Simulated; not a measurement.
# Mg3Ti5N8: relaxing cell and atoms, part 2 of 3

The task, for Mg3Ti5N8: 3 runs in a chain (relaxing cell and atoms).

DFT PBEsol, scalar-relativistic, plane waves, PAW. Earlier steps stand in the parts before.

**3. Relaxing cell and atoms**

It takes the final geometry of step 2: the cell is strained.

input.yaml

```yaml
crystal:
  lattice:
    - [8.4084964561, 0.0, 0.0]
    - [0.0, 8.4084964561, 0.0]
    - [0.0, 0.0, 4.2516677448]
  atoms:
    - { symbol: Ti, position: [-0.0043546942, 0.0019976085, 0.0] }
    - { symbol: Ti, position: [-0.0010759909, 0.2486834597, 0.5] }
    - { symbol: Ti, position: [0.2568607416, -0.002372073, 0.5] }
    - { symbol: Ti, position: [0.2600345338, 0.2493525609, 0.0] }
    - { symbol: Ti, position: [-0.0005458663, 0.502545196, 0.0] }
    - { symbol: Mg, position: [-0.0057894258, 0.7526127989, 0.5] }
    - { symbol: Ti, position: [0.2528364589, 0.5021518063, 0.5] }
    - { symbol: Ti, position: [0.2506651743, 0.750281055, 0.0] }
    - { symbol: Mg, position: [0.5043076338, -0.0001456615, 0.0] }
    - { symbol: Mg, position: [0.5018547236, 0.2482453165, 0.5] }
    - { symbol: Mg, position: [0.7458115615, -0.0029801782, 0.5] }
    - { symbol: Ti, position: [0.7454616167, 0.2473426467, 0.0] }
    - { symbol: Mg, position: [0.5018872201, 0.4992095277, 0.0] }
    - { symbol: Ti, position: [0.5030285648, 0.7501862053, 0.5] }
    - { symbol: Ti, position: [0.7472300977, 0.5043492704, 0.5] }
    - { symbol: Mg, position: [0.7490045387, 0.7528146782, 0.0] }
    - { symbol: "N", position: [0.2440892538, 0.0013748756, 0.0] }
    - { symbol: "N", position: [0.2468420195, 0.2508707407, 0.5] }
    - { symbol: "N", position: [0.4884267607, -0.0100940972, 0.5] }
    - { symbol: "N", position: [0.4989089676, 0.2494081526, 0.0] }
    - { symbol: "N", position: [0.245509749, 0.4985478877, 0.0] }
    - { symbol: "N", position: [0.2532540812, 0.7490834518, 0.5] }
    - { symbol: "N", position: [0.4987182155, 0.5069514476, 0.5] }
    - { symbol: "N", position: [0.488544322, 0.7495070098, 0.0] }
    - { symbol: "N", position: [0.7611140849, 0.0095793017, 0.0] }
    - { symbol: "N", position: [0.7560264418, 0.2563278347, 0.5] }
    - { symbol: "N", position: [0.0060009477, 0.0058069597, 0.5] }
    - { symbol: "N", position: [0.0010925861, 0.250633953, 0.0] }
    - { symbol: "N", position: [0.7571531136, 0.4922049127, 0.0] }
    - { symbol: "N", position: [0.7390175036, 0.7393636551, 0.5] }
    - { symbol: "N", position: [0.0011256625, 0.4972069703, 0.5] }
    - { symbol: "N", position: [0.0069594021, 0.7489527268, 0.0] }
scf:
  occupations: { method: methfessel_paxton, width: 0.1 }
output:
  forces: true
  stress: true
  eigenvalues: true
kpoints:
  mp_grid: { grid: [4, 4, 8] }
hamiltonian:
  xc: pbesol
relax:
  f_tol: 0.01
  adjacent_minimum: "off"
  cell: { stress_tol: 0.05, fix: [a, b, angles] }
```

Run with:

```sh
> dft run input.yaml --threads 4 --pin off --max-ram 14336MiB --backend cpu --events-out ev --progress --plain --runs-dir out
```

Standard output:

```text
Warning: RAYON_NUM_THREADS=4 ignored (pool sized by the plan → 4); use --threads N
Engine: dft, x86_64-unknown-linux-gnu
Pseudopotentials: kind: paw
Pseudopotential: Ti, paw, valence charge 12, recommended cutoff 420 eV (normal), Ti.paw
Pseudopotential: Mg, paw, valence charge 10, recommended cutoff 420 eV (normal), Mg.paw
Pseudopotential: N, paw, valence charge 5, recommended cutoff 420 eV (normal), N.paw
Functional definition: PBEsol
  exchange = pbesol_x
  correlation = pbesol_c
Crystal: 32 atoms, lattice volume = 300.605 Å³
Basis set: ecut = 420 eV, 5843 PW (Γ), exchange–correlation on 120×120×60 points (8 copies of the dense FFT grid, shifted against one another)
Bands: 162, of which v1, the nominal top of the filled ones, is band 130 counted from 1 (129 counted from 0)
Symmetry: 2 space group operations
Space group: Pm (ITA 6), of the structure as read, at distance tolerance 6.7e-5 Å
k-points: 50 of 128 (time reversal used)
Non-local potential: Ti, projectors of the file, l = 0: 3, l = 1: 2, l = 2: 3, l = 3: 1
Non-local potential: Mg, projectors of the file, l = 0: 3, l = 1: 2, l = 2: 1
Non-local potential: N, projectors of the file, l = 0: 2, l = 1: 2, l = 2: 1
PAW form: soft (Blöchl's): semilocal exchange-correlation on the pseudo side does not see the compensation charge
PAW frozen core: Ti, regenerated for the run's functional, and the local potential with it (the file was generated under x = pbe(κ = 0.804, μ = 0.2195149727645171), c = pbe(β = 0.06672455060314922))
PAW frozen core: Mg, regenerated for the run's functional, and the local potential with it (the file was generated under x = pbe(κ = 0.804, μ = 0.2195149727645171), c = pbe(β = 0.06672455060314922))
PAW frozen core: N, regenerated for the run's functional, and the local potential with it (the file was generated under x = pbe(κ = 0.804, μ = 0.2195149727645171), c = pbe(β = 0.06672455060314922))
PAW one-centre angular grid: Ti, 590 points (default); XC on 64 Gauss nodes
PAW one-centre angular grid: Mg, 110 points (default); XC on 64 Gauss nodes
PAW one-centre angular grid: N, 110 points (default); XC on 64 Gauss nodes
Initial density: superposition of atomic densities (neutral atoms: chi_scale 0, normalization atom), corrected by the library's trained network
Initial wavefunctions: pseudopotential atomic-orbital guess
Functional: x = pbesol(κ = 0.804, μ = 0.12345679012345678), c = pbesol(β = 0.046)
SCF iter   1: F=—  HF=-42316.975774 eV  |F-HF|=—  |Δ(HF+E_count)|=         —  Δρ=1.27e-2  dr2=5.11e-1  ethr=1.77e-3  ⟨swp⟩=5.6  Hψ=30638  notcnv=0
preconditioner: auto → Kerker (q_TF=auto, 2.663 Å⁻¹)  [metal: Δε(μ)=0.035 eV  Ē_g=8.478 eV  σ=0.100 eV  W_gap=0.29  n_scr=86 (ndim 8)  ℏωp=24.6 eV  f_vac=0.000  D(μ)=4.91/eV (n_scr^D=30)]
SCF iter   2: F=—  HF=-42316.863818 eV  |F-HF|=—  |Δ(HF+E_count)|=   1.12e-1  S|Δr|=    0.00e0  Δρ=5.17e-3  dr2=1.15e-1  ethr=1.97e-4  ⟨swp⟩=2.8  Hψ=13143  notcnv=0  defer=1188
SCF iter   3: F=—  HF=-42316.839747 eV  |F-HF|=—  |Δ(HF+E_count)|=   2.41e-2  S|Δr|=    0.00e0  Δρ=1.06e-3  dr2=1.02e-2  ethr=4.41e-5  ⟨swp⟩=2.0  Hψ=10450  notcnv=0  defer=1188
SCF iter   4: F=—  HF=-42316.838179 eV  |F-HF|=—  |Δ(HF+E_count)|=   1.57e-3  S|Δr|=    0.00e0  Δρ=2.45e-4  dr2=9.23e-4  ethr=3.94e-6  ⟨swp⟩=2.0  Hψ=9260  notcnv=0  defer=1188
SCF iter   5: F=—  HF=-42316.838003 eV  |F-HF|=—  |Δ(HF+E_count)|=   1.76e-4  S|Δr|=    0.00e0  Δρ=9.69e-5  dr2=1.03e-4  ethr=3.55e-7  ⟨swp⟩=2.0  Hψ=9347  notcnv=0  defer=1188
SCF iter   6: F=—  HF=-42316.837980 eV  |F-HF|=—  |Δ(HF+E_count)|=   2.28e-5  S|Δr|=    0.00e0  Δρ=3.67e-5  dr2=1.47e-5  ethr=3.97e-8  ⟨swp⟩=2.0  Hψ=12611  notcnv=0  defer=1188
SCF iter   7: F=—  HF=-42316.836191 eV  |F-HF|=—  |Δ(HF+E_count)|=   1.79e-3  S|Δr|=    0.00e0  Δρ=1.48e-5  dr2=2.54e-6  ethr=5.66e-9  ⟨swp⟩=2.0  Hψ=14601  notcnv=0  defer=1193
SCF iter   8: F=—  HF=-42316.836191 eV  |F-HF|=—  |Δ(HF+E_count)|=   3.38e-7  S|Δr|=    0.00e0  Δρ=5.36e-6  dr2=4.54e-7  ethr=9.77e-10  ⟨swp⟩=2.0  Hψ=9005  notcnv=0  defer=1193
SCF iter   9: F=-42316.836191 eV  HF=-42316.836191 eV  |F-HF|=5.95e-8  |Δ(HF+E_count)|=   8.93e-8  S|Δr|=    0.00e0  Δρ=2.46e-6  dr2=7.01e-8  ethr=3.85e-11  ⟨swp⟩=8.9  Hψ=33377  notcnv=0
SCF 1 converged in 9 iterations: F = -42316.836191 eV  dr2 = 7.01e-8
relax step   1: F+E_penalty+E_count = -42316.83619060 eV  Δ(F+E_penalty+E_count) = +0.000e0 eV  max|allowed force component| = 1.326e-1 eV/Å  Δτ_max = 0.0000 Å  P = +2.635 GPa  Ω = 300.605 Å³  fix = [a, b, alpha, beta, gamma]  reactions: a +4.550, b +4.652 GPa; gamma -0.696 GPa/rad  (9 SCF iters, dr2 threshold 1.00e-7 eV, accepted)
[... 11 lines left out ...]
relax step   2: F+E_penalty+E_count = -42316.84278929 eV  Δ(F+E_penalty+E_count) = -6.599e-3 eV  max|allowed force component| = 6.304e-2 eV/Å  Δτ_max = 0.0045 Å  P = +2.832 GPa  Ω = 300.225 Å³  energy of the carried Pulay correction = +1.179e-3 eV  fix = [a, b, alpha, beta, gamma]  reactions: a +4.511, b +4.675 GPa; gamma -0.685 GPa/rad  (5 SCF iters, dr2 threshold 3.20e-6 eV, accepted)
[... 10 lines left out ...]
relax step   3: F+E_penalty+E_count = -42316.84594798 eV  Δ(F+E_penalty+E_count) = -3.159e-3 eV  max|allowed force component| = 1.429e-2 eV/Å  Δτ_max = 0.0037 Å  P = +3.115 GPa  Ω = 299.775 Å³  energy of the carried Pulay correction = +2.578e-3 eV  fix = [a, b, alpha, beta, gamma]  reactions: a +4.558, b +4.754 GPa; gamma -0.684 GPa/rad  (5 SCF iters, dr2 threshold 1.19e-6 eV, accepted)
[... 10 lines left out ...]
relax step   4: F+E_penalty+E_count = -42316.84597706 eV  Δ(F+E_penalty+E_count) = -2.908e-5 eV  max|allowed force component| = 1.007e-2 eV/Å  Δτ_max = 0.0011 Å  P = +3.105 GPa  Ω = 299.785 Å³  energy of the carried Pulay correction = +2.548e-3 eV  fix = [a, b, alpha, beta, gamma]  reactions: a +4.549, b +4.745 GPa; gamma -0.687 GPa/rad  (6 SCF iters, dr2 threshold 1.28e-8 eV, accepted)
[... 11 lines left out ...]
relax step   5: F+E_penalty+E_count = -42316.84596648 eV  Δ(F+E_penalty+E_count) = +1.058e-5 eV  max|allowed force component| = 4.357e-3 eV/Å  Δτ_max = 0.0008 Å  P = +3.090 GPa  Ω = 299.800 Å³  energy of the carried Pulay correction = +2.503e-3 eV  fix = [a, b, alpha, beta, gamma]  reactions: a +4.540, b +4.734 GPa; gamma -0.690 GPa/rad  (7 SCF iters, dr2 threshold 6.33e-9 eV, accepted)
[... 7 lines left out ...]
relax step   6: F+E_penalty+E_count = -42316.84366348 eV  Δ(F+E_penalty+E_count) = +2.303e-3 eV  max|allowed force component| = 4.359e-3 eV/Å  Δτ_max = 0.0000 Å  P = +3.077 GPa  Ω = 299.800 Å³  fix = [a, b, alpha, beta, gamma]  reactions: a +4.535, b +4.726 GPa; gamma -0.689 GPa/rad  stress off target by 3.06e-2 GPa on what of the cell is left free  SCF on the basis re-selected at this cell (its energy is not comparable with the rows above)  (4 SCF iters)
basis re-selected at this cell: Δ(F+E_penalty+E_count) = +2.303e-3 eV, ΔP = -0.014 GPa vs the last step (what re-selecting the basis moved, of the pressure what is left beyond the Pulay correction that the steps carried, after the strain that the cell walked since its last selection, with what the two solves' SCF thresholds leave and, on support functions, any second-order correction that the steps lacked; it is no measure of the basis error at this ecutwfc). This SCF's stress stands 3.06e-2 GPa from its target on what of the cell is left free (relax.cell.stress_tol is 5.00e-2 GPa) and its largest allowed force component is 4.36e-3 eV/Å (relax.f_tol is 1.00e-2 eV/Å): within both
SCF converged after 4 iterations
Stability not checked: this state was not tested for a lower state beside it, because cold or Methfessel-Paxton smearing, or corrected tetrahedra, fill the levels in a way that the test cannot read (fill_not_monotonic; see scf.lower_state_search)
Free energy (F): -42316.843663 eV
Harris-Foulkes:  -42316.843663 eV  (|F-HF|=1.16e-10)
Internal energy: -42316.845378 eV  (E = F + TS)
E sigma→0 (E₀):  -42316.844092 eV
Entropy (-TS):   0.001715 eV (0.054 meV/atom)
Fermi energy:    14.512829 eV
--- Per-component energies (eV) ---
  E_band       = -2636.267366
  E_kinetic    = 5322.861751
  E_local      = -16882.625865  (includes V_loc(G=0)·N_el)
  E_nonlocal   = 1361.091455
  E_hartree    = 6201.853355
  E_xc         = -2130.952298
  E_vxc        = -2707.521354  (∫ρ·V_xc dr)
  E_paw        = -13849.323752  (= ΣΔE_a)
  E_vpaw       = -2133.781996  (= ΣTr[D̂ρ^β])
  E_aug_tail   = 0.002469  (compensation charges beyond the density's cutoff)
  E_ewald      = -22341.949090
  E_core_change = 2.196598  (= ΣΔE_core)
  E_smearing   = 0.001715  (= −TS)
  E_closure    = -0.000000  (closes the sum)
  Σ components = -42316.843663   (vs F -42316.843663, Δ=0.00e0)
--- Forces (eV/Å), atoms counted from 1 ---
  atom   1  Ti    -0.00139298    -0.00070925    -0.00000000
  atom   2  Ti     0.00041800     0.00267792     0.00000000
  atom   3  Ti    -0.00234541     0.00034630     0.00000000
  atom   4  Ti    -0.00240922    -0.00108422     0.00000000
  atom   5  Ti    -0.00020106    -0.00067757     0.00000000
  atom   6  Mg    -0.00003296    -0.00274101     0.00000000
  atom   7  Ti     0.00260207     0.00036631    -0.00000000
  atom   8  Ti    -0.00221242    -0.00145184    -0.00000000
  atom   9  Mg    -0.00224785     0.00300458    -0.00000000
  atom  10  Mg    -0.00220062    -0.00129707    -0.00000000
  atom  11  Mg     0.00169076     0.00105232     0.00000000
  atom  12  Ti    -0.00332701    -0.00143272    -0.00000000
  atom  13  Mg    -0.00098707    -0.00182791     0.00000000
  atom  14  Ti    -0.00029121     0.00435923    -0.00000000
  atom  15  Ti    -0.00191901     0.00180803     0.00000000
  atom  16  Mg     0.00015970    -0.00164964    -0.00000000
  atom  17  N      0.00081538    -0.00003887    -0.00000000
  atom  18  N      0.00198651    -0.00145150    -0.00000000
  atom  19  N      0.00093918    -0.00164894    -0.00000000
  atom  20  N      0.00337464    -0.00063583    -0.00000000
  atom  21  N      0.00113351     0.00015799    -0.00000000
  atom  22  N      0.00060645    -0.00013802     0.00000000
  atom  23  N      0.00050076    -0.00075326    -0.00000000
  atom  24  N     -0.00174321    -0.00020336    -0.00000000
  atom  25  N      0.00071733    -0.00046435     0.00000000
  atom  26  N      0.00202268     0.00133672     0.00000000
  atom  27  N      0.00203192     0.00215127     0.00000000
  atom  28  N      0.00101899    -0.00053428    -0.00000000
  atom  29  N      0.00199831    -0.00069020     0.00000000
  atom  30  N      0.00058082    -0.00142864    -0.00000000
  atom  31  N     -0.00056601     0.00164701     0.00000000
  atom  32  N     -0.00072056     0.00194651    -0.00000000
  max |Σ_I F_I| component: 4.26e-6 eV/Å
--- Stress (GPa, compression-positive) ---
        4.534873       0.689393       0.000000
        0.689393       4.725855      -0.000000
        0.000000      -0.000000      -0.030602
  P = ⅓ Tr σ = 3.0767 GPa (30.767 kbar)
--- Band table (eV; the first three rows and the last of 50) ---
  k-point 0: bands = ["-59.7095", "-59.6239", "-59.6133", "-59.5424", "-59.4642", "-59.3759", "-42.9259", "-42.8908", "-42.8797", "-42.8610", "-42.8482", "-42.8412", "-42.8144", "-42.8076", "-42.7694", "-42.7663", "-26.6838", "-26.6756", "-26.6589", "-26.5975", "-26.5840", "-26.5828", "-26.5792", "-26.5723", "-26.5584", "-26.5237", "-26.5006", "-26.4891", "-26.4505", "-26.4218", "-26.4088", "-26.3552", "-26.3304", "-26.3279", "-19.5249", "-19.4889", "-19.4692", "-19.4483", "-19.4193", "-19.3851", "-19.3734", "-19.3549", "-19.3351", "-19.3321", "-19.3110", "-19.2944", "-19.2923", "-19.2711", "-19.2602", "-19.2402", "-19.2359", "-19.2348", "-19.1979", "-19.1964", "-19.1778", "-19.1759", "-19.1695", "-19.1492", "-19.1244", "-19.1207", "-19.1036", "-19.0803", "-19.0753", "-19.0297", "-1.9342", "-0.9050", "-0.7778", "-0.6772", "-0.5757", "-0.4068", "-0.2677", "-0.0103", "0.0631", "0.0918", "0.3139", "0.5495", "0.5753", "0.7184", "0.8751", "1.0497", "8.3272", "8.3542", "8.3649", "8.5281", "8.9387", "8.9555", "8.9934", "9.1345", "9.1953", "9.3289", "9.3308", "9.3551", "9.4680", "9.5176", "9.5474", "9.5735", "9.6149", "9.7573", "9.9391", "9.9620", "10.0112", "10.0275", "10.0825", "10.1944", "10.2062", "10.4373", "10.5636", "10.7402", "10.9808", "11.1799", "11.6416", "11.7802", "11.8312", "11.8434", "11.8808", "11.9183", "11.9477", "12.0342", "12.0439", "12.1066", "12.2149", "12.2709", "12.4270", "12.4427", "12.5030", "12.6440", "13.1266", "13.4113", "13.4231", "13.5091", "13.8011", "13.8016", "14.1394", "14.6632", "14.9265", "15.3567", "15.4164", "15.7532", "15.8619", "15.9179", "16.1474", "16.1749", "16.2389", "16.2727", "16.2757", "16.4505", "16.4966", "16.5051", "16.5191", "16.5476", "16.6213", "16.6898", "16.7079", "16.7396", "16.8195", "16.8344", "16.8707", "16.9091", "16.9597", "17.0023", "17.0535", "17.1636"]
[... 3 lines left out ...]
--- Relaxed structure (5 steps of the walk, 5 accepted, 1 SCFs on fresh bases) ---
  F+E_penalty+E_count = -42316.84366348 eV   max|allowed force component| = 4.359e-3 eV/Å   (the final SCF, on the basis selected at the relaxed cell)
  cell:  # Å, volume = 299.7996 Å³
    - [8.4084964561, -1.206333696453767e-127, 2.7138217802747024e-81]
    - [-1.206333696453767e-127, 8.4084964561, 1.999976715696356e-127]
    - [1.372215423835869e-81, 1.011267179200451e-127, 4.2402775662469185]
  atoms:
    - { symbol: Ti, position: [-0.004488484347906103, 0.0013030690407728658, 2.937604946333311e-20] }
    - { symbol: Ti, position: [-0.0012115514451167756, 0.24867652719342573, 0.5] }
    - { symbol: Ti, position: [0.2564819761311276, -0.00206785278856029, 0.5] }
    - { symbol: Ti, position: [0.2596922625476497, 0.2494705629665813, 7.515185083715149e-20] }
    - { symbol: Ti, position: [-0.0006842096334406107, 0.5026726935137064, 3.037578379034258e-20] }
    - { symbol: Mg, position: [-0.005720610629002597, 0.7524973765901402, 0.5] }
    - { symbol: Ti, position: [0.25297701652047, 0.5019281576655604, 0.5] }
    - { symbol: Ti, position: [0.25095842102527166, 0.7503161861418909, -6.438762824737789e-20] }
    - { symbol: Mg, position: [0.504373515712191, -0.00020872354679441981, -1.446556672184275e-20] }
    - { symbol: Mg, position: [0.5019054168969346, 0.24812909082698936, 0.5] }
    - { symbol: Mg, position: [0.7459790091284911, -0.0029514042642669394, 0.5] }
    - { symbol: Ti, position: [0.745119746242207, 0.24732947397312316, 7.506384913504418e-20] }
    - { symbol: Mg, position: [0.5019979123761993, 0.49934952927121523, -2.4304493505177607e-20] }
    - { symbol: Ti, position: [0.5032246682392718, 0.7505881405879097, 0.5] }
    - { symbol: Ti, position: [0.7472532672576524, 0.5041750110313378, 0.5] }
    - { symbol: Mg, position: [0.7487530260695285, 0.7527043760020764, 5.522415206962973e-20] }
    - { symbol: N, position: [0.24447696500001542, 0.0012909733823489337, -8.512901411197824e-20] }
    - { symbol: N, position: [0.247041270238818, 0.2508530691409791, 0.5] }
    - { symbol: N, position: [0.4891017690307064, -0.009461577006824116, 0.5] }
    - { symbol: N, position: [0.49909409070932187, 0.24948045690924708, -4.064713060981204e-20] }
    - { symbol: N, position: [0.24589766657794956, 0.4986416372008684, -8.517432812422985e-20] }
    - { symbol: N, position: [0.25299707695813367, 0.7491907999919425, 0.5] }
    - { symbol: N, position: [0.49878195588497576, 0.5065087770027737, 0.5] }
    - { symbol: N, position: [0.489260117625572, 0.7495701661979854, -1.5716589025073248e-19] }
    - { symbol: N, position: [0.7605329871617216, 0.008983058793984295, 1.275905301687523e-19] }
    - { symbol: N, position: [0.7556314394151615, 0.2558833635952621, 0.5] }
    - { symbol: N, position: [0.005600619191823074, 0.005309520233314686, 0.5] }
    - { symbol: N, position: [0.001033677394446141, 0.25061637377778667, 1.2934472943296105e-20] }
    - { symbol: N, position: [0.7566956510074463, 0.49271673491104234, 1.0044419530740451e-19] }
    - { symbol: N, position: [0.7396544486938205, 0.7399868321380748, 0.5] }
    - { symbol: N, position: [0.0010332894554037821, 0.4974200731554055, 0.5] }
    - { symbol: N, position: [0.006555593463155834, 0.7490975263707005, 8.866349783827544e-20] }
```

Run time: 4.4 min. Hardware: 4 threads of Intel Xeon Platinum 8488C (Sapphire Rapids), shared host; peak memory 2.5 GiB.

The steps of the relaxation:

| step | energy from step 1 (eV/cell) | largest force component (eV/Å) | pressure (GPa) | volume (Å³) |
| --- | --- | --- | --- | --- |
| 1 | 0.0000 | 0.1326 | 2.63 | 300.60 |
| 2 | -0.0066 | 0.0630 | 2.83 | 300.23 |
| 3 | -0.0098 | 0.0143 | 3.12 | 299.78 |
| 4 | -0.0098 | 0.0101 | 3.10 | 299.79 |
| 5 | -0.0098 | 0.0044 | 3.09 | 299.80 |
| 6 | -0.0075 | 0.0044 | 3.08 | 299.80 |

Step 1 is the start. Step 6 repeats the geometry before it on a plane-wave basis chosen anew for that cell, so its energy need not be comparable with the rows above.

|  | before | after | change |
| --- | --- | --- | --- |
| a (Å) | 8.408 | 8.408 | 0.0 % |
| b (Å) | 8.408 | 8.408 | 0.0 % |
| c (Å) | 4.252 | 4.240 | -0.3 % |
| volume (Å³/atom) | 9.39 | 9.37 | -0.3 % |
| shortest distance (Å) | 1.948 | 1.957 | +0.4 % |
| space group (0.01 Å) | Pm | Pm | same |

Forces and stress were held to the start's 2 operations: a distortion of lower symmetry was not tested.

(Continued in part 3 of 3.)
